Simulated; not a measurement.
# CH3Te: ladder of basis sets from a Python script

Wanted for CH3Te: a ladder of basis sets. SMILES: C[Te].

All numbers are computed with an electronic-structure code through its Python package. The levels of theory stand in the script.

### 1 The system

Bond lengths: C1–Te2 2.096 Å, C1–H3 1.080 Å, C1–H4 1.127 Å, C1–H5 1.157 Å. Angles: Te2–C1–H3 115.7°, Te2–C1–H4 106.5°, Te2–C1–H5 110.3°, H3–C1–H4 110.1°, H3–C1–H5 107.8°, H4–C1–H5 106.1°.

No structure file is read: the coordinates are typed or built in the script.

### 2 Script

Input file ch3te_basis.py:

```python
# -*- coding: utf-8 -*-
from dataclasses import dataclass
import warnings

import dft as az


@dataclass(frozen=True)
class Options:
    functional: str = "b3lyp"


opts = Options()

warnings.simplefilter("ignore", az.DeckWarning)

geometry_ang = [
    ("C", (-0.1633, -0.0806, -0.0028)),
    ("Te", (1.9016, 0.2669, 0.1003)),
    ("H", (-0.4895, -1.0601, 0.3151)),
    ("H", (-0.6538, 0.7145, 0.6279)),
    ("H", (-0.545, 0.0856, -1.082)),
]
molecule = az.Crystal.molecule()
for symbol, xyz in geometry_ang:
    molecule = molecule.atom(symbol, xyz)

calculation = (
    molecule.calculation()
    .functional(opts.functional)
    .spin("collinear", total=1)
)

energies = {}
for basis in ["def2-SVP", "def2-SVPD", "def2-TZVP", "def2-TZVPP"]:
    report = calculation.basis(gaussian=basis).run(threads=1, backend="cpu").report
    size = report["n_frozen"] + report["n_occupied"][0] + report["n_virtual"][0]
    energies[basis] = (report["reference_energy_ev"] / 27.211386246, report["free_energy_ev"] / 27.211386246)
    print(f"{basis:14s} {size:4d} orbitals  reference {energies[basis][0]:14.6f} Ha  total {energies[basis][1]:14.6f} Ha")

last = energies["def2-TZVPP"][1]
for basis, (_, total) in energies.items():
    print(f"{basis:14s} lies {27.211386 * (total - last):9.4f} eV above def2-TZVPP")
```

### 3 The calls as engine input

The package turns the script's settings into the engine's input (first run):

```yaml
crystal:
  periodic: [false, false, false]
  atoms:
    - { symbol: C, position_ang: [-0.1633, -0.0806, -0.0028] }
    - { symbol: Te, position_ang: [1.9016, 0.2669, 0.1003] }
    - { symbol: H, position_ang: [-0.4895, -1.0601, 0.3151] }
    - { symbol: H, position_ang: [-0.6538, 0.7145, 0.6279] }
    - { symbol: H, position_ang: [-0.545, 0.0856, -1.082] }
basis:
  gaussian:
    orbitals: def2-SVP
hamiltonian:
  xc: b3lyp
magnetization:
  spin_polarized: true
  initial_magnetization: 1.0
```

### 4 The run

Command:

```console
python ch3te_basis.py
```

The program printed:

```text
def2-SVP         55 orbitals  reference    -307.955508 Ha  total    -307.955508 Ha
def2-SVPD        79 orbitals  reference    -307.959272 Ha  total    -307.959272 Ha
def2-TZVP        99 orbitals  reference    -308.014125 Ha  total    -308.014125 Ha
def2-TZVPP      123 orbitals  reference    -308.015342 Ha  total    -308.015342 Ha
def2-SVP       lies    1.6282 eV above def2-TZVPP
def2-SVPD      lies    1.5257 eV above def2-TZVPP
def2-TZVP      lies    0.0331 eV above def2-TZVPP
def2-TZVPP     lies    0.0000 eV above def2-TZVPP
```

It took 59 s on 1 thread of Arm Neoverse V1, shared host; peak memory 0.38 GiB.

### 5 Inputs of later runs

The engine's inputs for the other runs:

Run 2, against run 1:

```diff
@@ -11 +11 @@
-    orbitals: def2-SVP
+    orbitals: def2-SVPD
```

Run 3, against run 1:

```diff
@@ -11 +11 @@
-    orbitals: def2-SVP
+    orbitals: def2-TZVP
```

Run 4, against run 1:

```diff
@@ -11 +11 @@
-    orbitals: def2-SVP
+    orbitals: def2-TZVPP
```

### 6 Run by run

From the records of these 4 runs:

| run | basis | energy (eV) | <S²> | SCF cycles | CPU time (s) |
| --- | --- | --- | --- | --- | --- |
| 1 | def2-SVP | -8379.8963 | 0.75 | 56 | 6.8 |
| 2 | def2-SVPD | -8379.9987 | 0.75 | 53 | 12 |
| 3 | def2-TZVP | -8381.4913 | 0.75 | 63 | 17 |
| 4 | def2-TZVPP | -8381.5244 | 0.75 | 64 | 22 |

### 7 Results

```
                           quantity                      value
                      runs compared                          4
change of the total from set to set  -0.102, -1.493, -0.033 eV
```

What this shows: Against def2-SVP: def2-SVPD -3.8 mHa, def2-TZVP -58.6 mHa and def2-TZVPP -59.8 mHa. The last step alone is -1.22 mHa (these two sets differ little on atoms other than hydrogen). From the first set to the last the time grows from 6.8 to 22.3 s. What to keep in mind:
- The drop along the ladder measures the basis error, and is no property of the molecule.
- The geometry is a force-field or estimated start, not a minimum of this method, and the last set is no limit. Much of the fall in a total is atomic energy, which cancels in bond and reaction energies.
- def2 sets replace the cores of elements past krypton by effective core potentials.
- The species is open-shell (spin multiplicity 2).
- b3lyp holds the VWN-RPA fit, as in Gaussian; the form of ORCA and Turbomole is b3lyp5.
